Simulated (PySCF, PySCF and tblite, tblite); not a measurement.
# 3-amino-4-methylpyridine (C6H8N2): a path driven as rotation about a bond, and NMR exchange

How fast is rotation about a bond in 3-amino-4-methylpyridine (C6H8N2) (`Cc1ccncc1N`), and when do the exchanging lines merge?

Computed with tblite 0.8.0 (tight binding) and PySCF 2.14.0 (DFT, with response routines of our own); each step states its level. Atoms count from 0 throughout.

## 1. The starting structure

16 atoms, charge 0, multiplicity 1; geometry from: force field or distance geometry start.

Bonds of the start (Å): C0–C1 1.49, C0–H10 1.10, C0–H8 1.10, C0–H9 1.09, C1–C2 1.42, C1–C6 1.40, C2–C3 1.37, C2–H11 1.09, C3–H12 1.09, C3–N4 1.34, C5–C6 1.39, C5–H13 1.09, C6–N7 1.40, N4–C5 1.36, N7–H14 1.02, N7–H15 1.02.

## 2. GFN2-xTB relaxation, start minimum

The job: settings as JSON, then the geometry in Å.

```
{"job": {"xc": "GFN2-xTB", "basis": "xTB", "kind": "relax"}, "charge": 0, "multiplicity": 1}
C     -1.584800    -0.790500    -0.828100
C     -0.284800    -0.427200    -0.200200
C      0.657900    -1.450900     0.082200
C      1.842600    -1.114000     0.692600
N      2.168200     0.125400     1.091300
C      1.251100     1.089400     0.812100
C      0.049700     0.895200     0.132600
N     -0.869500     1.943800     0.006000
H     -2.420300    -0.463200    -0.194200
H     -1.680200    -0.319000    -1.808100
H     -1.696800    -1.871200    -0.967300
H      0.439900    -2.484500    -0.176400
H      2.578500    -1.882800     0.935100
H      1.537100     2.076800     1.170800
H     -0.454300     2.870300    -0.017200
H     -1.541900     1.811300    -0.742700
```

Started as:

```sh
$ OMP_NUM_THREADS=1 python ens_run.py task.json out
```

One launch serves the whole session.

Log:

```text
step      E/eV     max force
  0    -619.18012    2.141
  1    -619.26311    0.881
  2    -619.28495    0.424
  3    -619.29659    0.244
  4    -619.30172    0.169
  5    -619.30475    0.142
  6    -619.30716    0.113
  7    -619.30878    0.120
  8    -619.30957    0.065
  9    -619.31007    0.052
 10    -619.31054    0.057
 11    -619.31098    0.058
 12    -619.31136    0.045
 13    -619.31173    0.054
 14    -619.31212    0.048
 15    -619.31250    0.047
 16    -619.31278    0.037
 17    -619.31297    0.036
 18    -619.31313    0.033
 19    -619.31329    0.031
 20    -619.31341    0.022
 21    -619.31348    0.023
 22    -619.31353    0.020
 23    -619.31360    0.025
 24    -619.31368    0.026
 25    -619.31375    0.019
 26    -619.31381    0.019
 27    -619.31386    0.022
 28    -619.31392    0.020
 29    -619.31397    0.017
 30    -619.31400    0.013
 31    -619.31402    0.010
 32    -619.31404    0.012
 33    -619.31405    0.010
 34    -619.31406    0.007
 35    -619.31407    0.008
 36    -619.31407    0.008
 37    -619.31408    0.007
 38    -619.31409    0.008
 39    -619.31409    0.006
 40    -619.31410    0.006
 41    -619.31411    0.007
 42    -619.31412    0.008
 43    -619.31412    0.007
 44    -619.31413    0.006
 45    -619.31413    0.005
 46    -619.31414    0.003
 47    -619.31414    0.003
```

Gain 0.134 eV; displacement 0.04 Å root mean square.

## 3. Relaxed scan, rotation

The job: settings as JSON, then the geometry in Å.

```
{"job": {"xc": "GFN2-xTB", "basis": "xTB", "coordinate": [["t", [5, 6, 7, 14], 0.25], ["t", [5, 6, 7, 15], 0.25], ["t", [1, 6, 7, 14], 0.25], ["t", [1, 6, 7, 15], 0.25]], "kind": "drive"}, "charge": 0, "multiplicity": 1}
C     -1.594994    -0.777717    -0.838696
C     -0.286688    -0.456719    -0.181393
C      0.645371    -1.442791     0.100352
C      1.840162    -1.104075     0.716659
N      2.143543     0.136002     1.059721
C      1.268039     1.084006     0.794844
C      0.035728     0.863175     0.173785
N     -0.856475     1.900470    -0.008086
H     -2.424788    -0.438310    -0.219191
H     -1.671911    -0.285734    -1.810029
H     -1.689804    -1.849568    -0.991554
H      0.439071    -2.470963    -0.158296
H      2.585963    -1.852485     0.946471
H      1.552839     2.086788     1.090827
H     -0.463778     2.825742     0.061803
H     -1.529876     1.791125    -0.748631
```

Log:

```text
point  coordinate     E/eV
  0     10.000     -619.29188
  1     24.800     -619.23068
  2     39.700     -619.14618
  3     54.800     -619.06019
  4     70.000     -618.99354
  5     85.300     -618.96140
  6    100.700     -618.96925
  7    116.000     -619.01571
  8    131.200     -619.09327
  9    146.200     -619.18248
 10    161.000     -619.25894
 11    175.700     -619.30535
```

The highest point is number 5, 7.6 kcal/mol above the first.

## 4. Nudged elastic band, leg 1

The job, as its differences from that of step 3:

```diff
@@ -1,2 +1,2 @@
-{"job": {"xc": "GFN2-xTB", "basis": "xTB", "coordinate": [["t", [5, 6, 7, 14], 0.25], ["t", [5, 6, 7, 15], 0.25], ["t", [1, 6, 7, 14], 0.25], ["t", [1, 6, 7, 15], 0.25]], "kind": "drive"}, "charge": 0, "multiplicity": 1}
+{"job": {"xc": "GFN2-xTB", "basis": "xTB", "kind": "neb"}, "charge": 0, "multiplicity": 1}
 C     -1.594994    -0.777717    -0.838696
```

Log:

```text
image   E - E0 / eV
  0       0.0000
  1       0.1046
  2       0.2823
  3       0.3547
  4       0.2595
  5       0.0791
  6      -0.0000
```

The highest point is number 3, 8.2 kcal/mol above the first.

## 5. Saddle search, leg 1

The job: settings as JSON, then the geometry in Å.

```
{"job": {"xc": "GFN2-xTB", "basis": "xTB", "kind": "saddle"}, "charge": 0, "multiplicity": 1}
C     -1.526628    -0.678105    -0.922099
C     -0.239496    -0.408457    -0.205927
C      0.658959    -1.426569     0.086071
C      1.825683    -1.124961     0.768132
N      2.134501     0.094309     1.174445
C      1.287567     1.069300     0.899358
C      0.096582     0.887505     0.205801
N     -0.713952     2.031306    -0.056953
H     -2.375412    -0.410906    -0.290225
H     -1.592528    -0.084798    -1.834917
H     -1.608983    -1.729710    -1.183341
H      0.447849    -2.441937    -0.216971
H      2.547480    -1.895113     1.006538
H      1.561681     2.058231     1.239095
H     -0.880370     2.123536    -1.055601
H     -1.622935     1.936371     0.386596
```

Log:

```text
step      E/eV     max force
  0    -618.95947   0.0338
  1    -618.96039   0.0303
  2    -618.96043   0.0084
  3    -618.96044   0.0010
lowest wavenumbers (cm-1): -299.8 119.1 159.0 239.5 278.7 397.2
```

Point group Cs; 1 imaginary mode, 300i cm⁻¹, carried by H14, H15. Steps downhill from it reached both ends.

## 6. Saddle search, other pyramid

The job: settings as JSON, then the geometry in Å.

```
{"job": {"xc": "GFN2-xTB", "basis": "xTB", "kind": "saddle"}, "charge": 0, "multiplicity": 1}
C     -1.521982    -0.675726    -0.930796
C     -0.241396    -0.409498    -0.201416
C      0.654610    -1.428395     0.094568
C      1.824282    -1.125524     0.771444
N      2.143120     0.097336     1.158658
C      1.297292     1.072719     0.881670
C      0.095180     0.886928     0.208550
N     -0.730326     2.025507    -0.028333
H     -2.377469    -0.381219    -0.321113
H     -1.560627    -0.101644    -1.857734
H     -1.616118    -1.730951    -1.172740
H      0.439905    -2.445182    -0.200685
H      2.542204    -1.897023     1.016659
H      1.578777     2.064113     1.207828
H     -0.987913     2.466355     0.850417
H     -0.228107     2.721086    -0.573116
```

Log:

```text
step      E/eV     max force
  0    -618.94392   0.6086
  1    -618.98308   0.0677
  2    -618.98331   0.0041
  3    -618.98331   0.0000
  4    -618.86260   1.5405
  5    -618.97883   0.3654
  6    -618.98355   0.0686
  7    -618.98371   0.0054
  8    -618.98371   0.0037
  9    -618.87634   1.4685
 10    -618.98145   0.3465
 11    -618.98518   0.0675
 12    -618.98530   0.0054
 13    -618.98535   0.0164
 14    -618.98487   0.1727
 15    -618.98559   0.0256
 16    -618.98575   0.0525
 17    -618.98571   0.0079
 18    -618.98585   0.0138
 19    -618.98598   0.0177
 20    -618.98612   0.0094
 21    -618.98627   0.0268
 22    -618.98620   0.0046
 23    -618.98629   0.0087
 24    -618.98638   0.0110
 25    -618.98647   0.0065
 26    -618.98657   0.0171
 27    -618.98667   0.0210
 28    -618.98675   0.0210
 29    -618.98682   0.0217
 30    -618.98689   0.0122
 31    -618.98692   0.0157
 32    -618.98694   0.0075
 33    -618.98695   0.0059
 34    -618.98696   0.0035
lowest wavenumbers (cm-1): -321.0 54.1 158.2 236.8 287.5 394.2
```

Point group Cs; 1 imaginary mode, 321i cm⁻¹, carried by H15, H14. Steps downhill from it reached both ends.

## 7. Shieldings, start: PBE0/pcSseg-1

The job: settings as JSON, then the geometry in Å.

```
{"job": {"kind": "nmr", "xc": "PBE0", "basis": "pcSseg-1", "pop": false}, "charge": 0, "multiplicity": 1}
C     -1.594994    -0.777717    -0.838696
C     -0.286688    -0.456719    -0.181393
C      0.645371    -1.442791     0.100352
C      1.840162    -1.104075     0.716659
N      2.143543     0.136002     1.059721
C      1.268039     1.084006     0.794844
C      0.035728     0.863175     0.173785
N     -0.856475     1.900470    -0.008086
H     -2.424788    -0.438310    -0.219191
H     -1.671911    -0.285734    -1.810029
H     -1.689804    -1.849568    -0.991554
H      0.439071    -2.470963    -0.158296
H      2.585963    -1.852485     0.946471
H      1.552839     2.086788     1.090827
H     -0.463778     2.825742     0.061803
H     -1.529876     1.791125    -0.748631
```

Log:

```text
coarse grid: 13600 points
cycle   1  E = -342.4245563200  dE =  1.428e+00  |g| = 4.148e-01  |ddm| = 3.883e+00
cycle   2  E = -342.4181398380  dE =  6.416e-03  |g| = 4.753e-01  |ddm| = 1.164e+00
cycle   3  E = -342.4687782520  dE = -5.064e-02  |g| = 1.084e-01  |ddm| = 6.254e-01
cycle   4  E = -342.4710327788  dE = -2.255e-03  |g| = 4.221e-02  |ddm| = 1.334e-01
cycle   5  E = -342.4714498640  dE = -4.171e-04  |g| = 1.169e-02  |ddm| = 6.324e-02
cycle   6  E = -342.4714833526  dE = -3.349e-05  |g| = 3.765e-03  |ddm| = 1.478e-02
cycle   7  E = -342.4714866322  dE = -3.280e-06  |g| = 7.679e-04  |ddm| = 3.481e-03
final grid: 132208 points
cycle   8  E = -342.5146738870  dE = -5.023e-05  |g| = 8.510e-03  |ddm| = 5.351e-02
cycle   9  E = -342.5146712962  dE =  2.591e-06  |g| = 9.408e-03  |ddm| = 1.828e-02
cycle  10  E = -342.5146910664  dE = -1.977e-05  |g| = 1.482e-03  |ddm| = 9.187e-03
cycle  11  E = -342.5146915849  dE = -5.185e-07  |g| = 3.140e-04  |ddm| = 1.717e-03
cycle  12  E = -342.5146916047  dE = -1.985e-08  |g| = 1.489e-04  |ddm| = 4.321e-04
cycle  13  E = -342.5146916103  dE = -5.526e-09  |g| = 2.748e-05  |ddm| = 1.608e-04
cycle  14  E = -342.5146916104  dE = -1.562e-10  |g| = 1.202e-05  |ddm| = 3.334e-05
converged SCF energy = -342.5146916104

GIAO shielding tensors (ppm)
atom      isotropic    diamagn.    paramagn.     s11        s22        s33       span
  0 C      167.441     246.540     -79.099    156.799    159.437    186.086     29.287
  1 C       55.629     260.528    -204.900    -30.228     21.332    175.781    206.009
  2 C       57.261     255.351    -198.090    -51.346     64.552    158.578    209.924
  3 C       41.830     251.451    -209.621    -60.403     41.039    144.854    205.258
  4 N      -89.644     332.077    -421.721   -396.594   -172.276    299.937    696.531
  5 C       47.182     250.038    -202.856    -42.141     51.382    132.306    174.447
  6 C       41.127     256.130    -215.003    -52.574     21.594    154.362    206.935
  7 N      200.698     319.831    -119.133    175.741    189.701    236.651     60.910
  8 H       29.463      29.712      -0.249     24.943     28.219     35.227     10.284
  9 H       29.640      29.941      -0.301     25.205     28.103     35.613     10.408
 10 H       29.404      29.909      -0.505     24.260     28.654     35.297     11.037
 11 H       24.625      32.936      -8.312     21.697     23.130     29.047      7.350
 12 H       23.478      29.408      -5.930     19.549     23.826     27.059      7.510
 13 H       23.474      30.622      -7.148     19.098     22.973     28.351      9.253
 14 H       28.268      32.045      -3.777     21.211     26.452     37.141     15.929
 15 H       28.560      33.685      -5.126     20.607     29.223     35.849     15.242
```

It took 24 s on 1 thread of Arm Neoverse V2, shared host; peak memory 0.81 GiB.

In short: HOMO -6.15 eV, LUMO -0.33 eV; dipole 3.68 D.

## 8. Shieldings: PBE0/pcSseg-1

The job: settings as JSON, then the geometry in Å.

```
{"job": {"kind": "nmr", "xc": "PBE0", "basis": "pcSseg-1", "pop": false}, "charge": 0, "multiplicity": 1}
C     -1.530581    -0.658144    -0.888569
C     -0.245497    -0.392918    -0.173444
C      0.623078    -1.428455     0.156614
C      1.803303    -1.143084     0.819276
N      2.161864     0.082521     1.164713
C      1.343372     1.070680     0.855152
C      0.131523     0.901859     0.190461
N     -0.730061     1.999532    -0.128148
H     -2.158463    -1.323045    -0.297277
H     -2.055602     0.276910    -1.058587
H     -1.335598    -1.143270    -1.843792
H      0.373395    -2.446234    -0.104725
H      2.499311    -1.926139     1.089669
H      1.671410     2.060598     1.154514
H     -0.999764     2.488692     0.720239
H     -0.239790     2.668879    -0.714158
```

Log:

```text
coarse grid: 13600 points
cycle   1  E = -342.4167918748  dE =  1.377e+00  |g| = 4.277e-01  |ddm| = 3.852e+00
cycle   2  E = -342.4109519667  dE =  5.840e-03  |g| = 4.843e-01  |ddm| = 1.152e+00
cycle   3  E = -342.4617508874  dE = -5.080e-02  |g| = 8.999e-02  |ddm| = 5.740e-01
cycle   4  E = -342.4631107900  dE = -1.360e-03  |g| = 4.207e-02  |ddm| = 1.094e-01
cycle   5  E = -342.4635047522  dE = -3.940e-04  |g| = 1.221e-02  |ddm| = 6.007e-02
cycle   6  E = -342.4635407485  dE = -3.600e-05  |g| = 3.871e-03  |ddm| = 1.573e-02
cycle   7  E = -342.4635442628  dE = -3.514e-06  |g| = 9.066e-04  |ddm| = 3.797e-03
final grid: 132208 points
cycle   8  E = -342.5060514847  dE = -3.892e-05  |g| = 7.857e-03  |ddm| = 4.900e-02
cycle   9  E = -342.5060484192  dE =  3.066e-06  |g| = 8.882e-03  |ddm| = 1.853e-02
cycle  10  E = -342.5060662314  dE = -1.781e-05  |g| = 1.431e-03  |ddm| = 9.649e-03
cycle  11  E = -342.5060667184  dE = -4.870e-07  |g| = 2.945e-04  |ddm| = 1.604e-03
cycle  12  E = -342.5060667359  dE = -1.745e-08  |g| = 1.367e-04  |ddm| = 4.166e-04
cycle  13  E = -342.5060667403  dE = -4.485e-09  |g| = 2.833e-05  |ddm| = 1.553e-04
cycle  14  E = -342.5060667405  dE = -1.465e-10  |g| = 1.516e-05  |ddm| = 3.931e-05
converged SCF energy = -342.5060667405

GIAO shielding tensors (ppm)
atom      isotropic    diamagn.    paramagn.     s11        s22        s33       span
  0 C      169.958     245.075     -75.117    158.559    163.978    187.337     28.778
  1 C       32.424     258.042    -225.618    -63.683     -9.649    170.604    234.287
  2 C       57.116     255.599    -198.483    -51.836     58.828    164.357    216.193
  3 C       34.103     251.553    -217.450    -72.620     29.655    145.275    217.896
  4 N      -86.216     332.840    -419.057   -387.660   -163.744    292.755    680.415
  5 C       29.067     250.021    -220.955    -72.878     33.848    126.231    199.108
  6 C       43.283     255.635    -212.352    -61.842     47.580    144.111    205.953
  7 N      225.652     315.220     -89.568    186.960    239.916    250.079     63.119
  8 H       29.507      28.676       0.831     24.987     27.623     35.911     10.924
  9 H       27.476      29.556      -2.080     20.803     28.820     32.806     12.003
 10 H       29.513      28.707       0.806     24.956     27.675     35.907     10.951
 11 H       24.363      32.898      -8.534     21.136     22.835     29.119      7.984
 12 H       23.034      29.376      -6.342     19.103     23.126     26.874      7.771
 13 H       22.926      30.642      -7.716     18.875     21.883     28.019      9.144
 14 H       29.363      31.239      -1.876     23.565     25.341     39.182     15.617
 15 H       29.367      31.252      -1.885     23.573     25.339     39.188     15.615
```

Run time: 24 s. Hardware: 1 thread of Arm Neoverse V2, shared host; peak memory 0.82 GiB.

Key values: HOMO -6.96 eV, LUMO -0.58 eV; dipole 1.80 D.

## 9. Single-point energy, saddle of leg 1: PBE0/pcSseg-1

The job: settings as JSON, then the geometry in Å.

```
{"job": {"kind": "sp", "xc": "PBE0", "basis": "pcSseg-1", "pop": false}, "charge": 0, "multiplicity": 1}
C     -1.521982    -0.675726    -0.930796
C     -0.241396    -0.409498    -0.201416
C      0.654610    -1.428395     0.094568
C      1.824282    -1.125524     0.771444
N      2.143120     0.097336     1.158658
C      1.297292     1.072719     0.881670
C      0.095180     0.886928     0.208550
N     -0.730326     2.025507    -0.028333
H     -2.377469    -0.381219    -0.321113
H     -1.560627    -0.101644    -1.857734
H     -1.616118    -1.730951    -1.172740
H      0.439905    -2.445182    -0.200685
H      2.542204    -1.897023     1.016659
H      1.578777     2.064113     1.207828
H     -0.883817     2.151635    -1.025044
H     -1.643636     1.896924     0.398485
```

Log:

```text
coarse grid: 13600 points
cycle   1  E = -342.4154375593  dE =  1.379e+00  |g| = 4.287e-01  |ddm| = 3.848e+00
cycle   2  E = -342.4097491073  dE =  5.688e-03  |g| = 4.854e-01  |ddm| = 1.121e+00
cycle   3  E = -342.4602908717  dE = -5.054e-02  |g| = 1.046e-01  |ddm| = 5.889e-01
cycle   4  E = -342.4622621733  dE = -1.971e-03  |g| = 4.607e-02  |ddm| = 1.344e-01
cycle   5  E = -342.4627710452  dE = -5.089e-04  |g| = 1.052e-02  |ddm| = 6.577e-02
cycle   6  E = -342.4627969312  dE = -2.589e-05  |g| = 3.479e-03  |ddm| = 1.371e-02
cycle   7  E = -342.4627997580  dE = -2.827e-06  |g| = 5.461e-04  |ddm| = 3.046e-03
final grid: 132208 points
cycle   8  E = -342.5055269173  dE = -4.636e-05  |g| = 7.993e-03  |ddm| = 5.660e-02
cycle   9  E = -342.5055258148  dE =  1.103e-06  |g| = 8.539e-03  |ddm| = 1.778e-02
cycle  10  E = -342.5055424335  dE = -1.662e-05  |g| = 1.083e-03  |ddm| = 8.579e-03
cycle  11  E = -342.5055426840  dE = -2.505e-07  |g| = 3.328e-04  |ddm| = 1.311e-03
cycle  12  E = -342.5055427070  dE = -2.300e-08  |g| = 1.289e-04  |ddm| = 4.593e-04
cycle  13  E = -342.5055427111  dE = -4.060e-09  |g| = 2.597e-05  |ddm| = 1.510e-04
cycle  14  E = -342.5055427112  dE = -1.364e-10  |g| = 1.195e-05  |ddm| = 3.353e-05
converged SCF energy = -342.5055427112
```

Run time: 13 s. Hardware: 1 thread of Arm Neoverse V2, shared host; peak memory 0.62 GiB.

Key values: HOMO -7.04 eV, LUMO -0.57 eV; dipole 3.95 D.

## 10. Kinetics and line shapes

The job: settings as JSON, then the geometry in Å.

```
{"job": {"smiles": "Cc1ccncc1N", "charge": 0, "mult": 1, "motion": "rotation", "what": "aryl amine", "atoms": [6, 7], "drives": [{"terms": [["t", [5, 6, 7, 14], 0.25], ["t", [5, 6, 7, 15], 0.25], ["t", [1, 6, 7, 14], 0.25], ["t", [1, 6, 7, 15], 0.25]], "by": 180, "n": 12}], "flip": [6, 7], "study": "path", "level": {"kind": "nmr", "xc": "PBE0", "basis": "pcSseg-1"}, "fields": [270, 400, 900], "first": 5, "seed": 671, "kind": "path"}, "charge": 0, "multiplicity": 1}
C     -1.594994    -0.777717    -0.838696
C     -0.286688    -0.456719    -0.181393
C      0.645371    -1.442791     0.100352
C      1.840162    -1.104075     0.716659
N      2.143543     0.136002     1.059721
C      1.268039     1.084006     0.794844
C      0.035728     0.863175     0.173785
N     -0.856475     1.900470    -0.008086
H     -2.424788    -0.438310    -0.219191
H     -1.671911    -0.285734    -1.810029
H     -1.689804    -1.849568    -0.991554
H      0.439071    -2.470963    -0.158296
H      2.585963    -1.852485     0.946471
H      1.552839     2.086788     1.090827
H     -0.463778     2.825742     0.061803
H     -1.529876     1.791125    -0.748631
```

Log:

```text
stationary points (kcal/mol above the start)
  n  kind          group   xTB      DFT    lowest mode
  0  minimum      C1       0.00     0.00     146.3
  1  saddle       Cs       8.16     5.70    -299.8
  2  saddle       Cs       7.54     5.45    -321.0
  3  minimum      C1      -0.00     0.00     145.9

GFN2-xTB energies: T/K, barrier G, reaction G (kcal/mol), k forward, k back (1/s)
 150.00     6.93    -0.00        272        270
 200.00     6.92    -0.00   1.32e+05   1.31e+05
 250.00     6.94    -0.00   5.52e+06   5.48e+06
 298.15     6.98    -0.00   6.16e+07   6.12e+07
 350.00     7.05    -0.00   3.93e+08   3.91e+08
 400.00     7.14    -0.00   1.49e+09   1.48e+09
 500.00     7.36    -0.01   9.48e+09   9.43e+09

PBE0/pcSseg-1 + D3(BJ) energies: T/K, barrier G, reaction G (kcal/mol), k forward, k back (1/s)
 150.00     4.84    -0.00   3.72e+05   3.69e+05
 200.00     4.83    -0.00   3.13e+07   3.11e+07
 250.00     4.85    -0.00   4.51e+08   4.49e+08
 298.15     4.89    -0.00   2.52e+09   2.51e+09
 350.00     4.96    -0.00   9.43e+09   9.38e+09
 400.00     5.04    -0.00   2.42e+10   2.41e+10
 500.00     5.27    -0.00   8.96e+10   8.91e+10
```

Barriers by level (kcal/mol; entropies in cal/(mol K)). Zero-point and thermal terms come from xTB in every row. ΔG‡ leaves symmetry out; the rate counts one path and all 2 saddles; effective ΔG‡, where given, is the barrier that would give that rate by Eyring's equation alone:

```tsv
level	ΔE‡	with zero-point	ΔH‡	ΔS‡	ΔG‡ (298 K)	ΔE of reaction	k at 298 K (1/s)	effective ΔG‡
GFN2-xTB	7.54	7.04	6.89	-0.3	6.98	0.00	6.2e+07	6.83
PBE0/pcSseg-1 + D3(BJ)	5.45	4.95	4.80	-0.3	4.89	0.00	2.5e+09	4.63
```

Sites that the driver pairs across this motion, and where their lines would merge (no couplings; faster rotations or exchange between molecules can average them sooner):

```tsv
nucleus	sites: shielding (ppm)	proton frequency (MHz)	spread (Hz)	coalescence (K)	lines at 298 K
$^{1}$H	H14: 28.27; H15: 28.56	270	79	104	1
$^{1}$H	H14: 28.27; H15: 28.56	400	117	106	1
$^{1}$H	H14: 28.27; H15: 28.56	900	262	110	1
```

(Continued in part 2 of 2.)
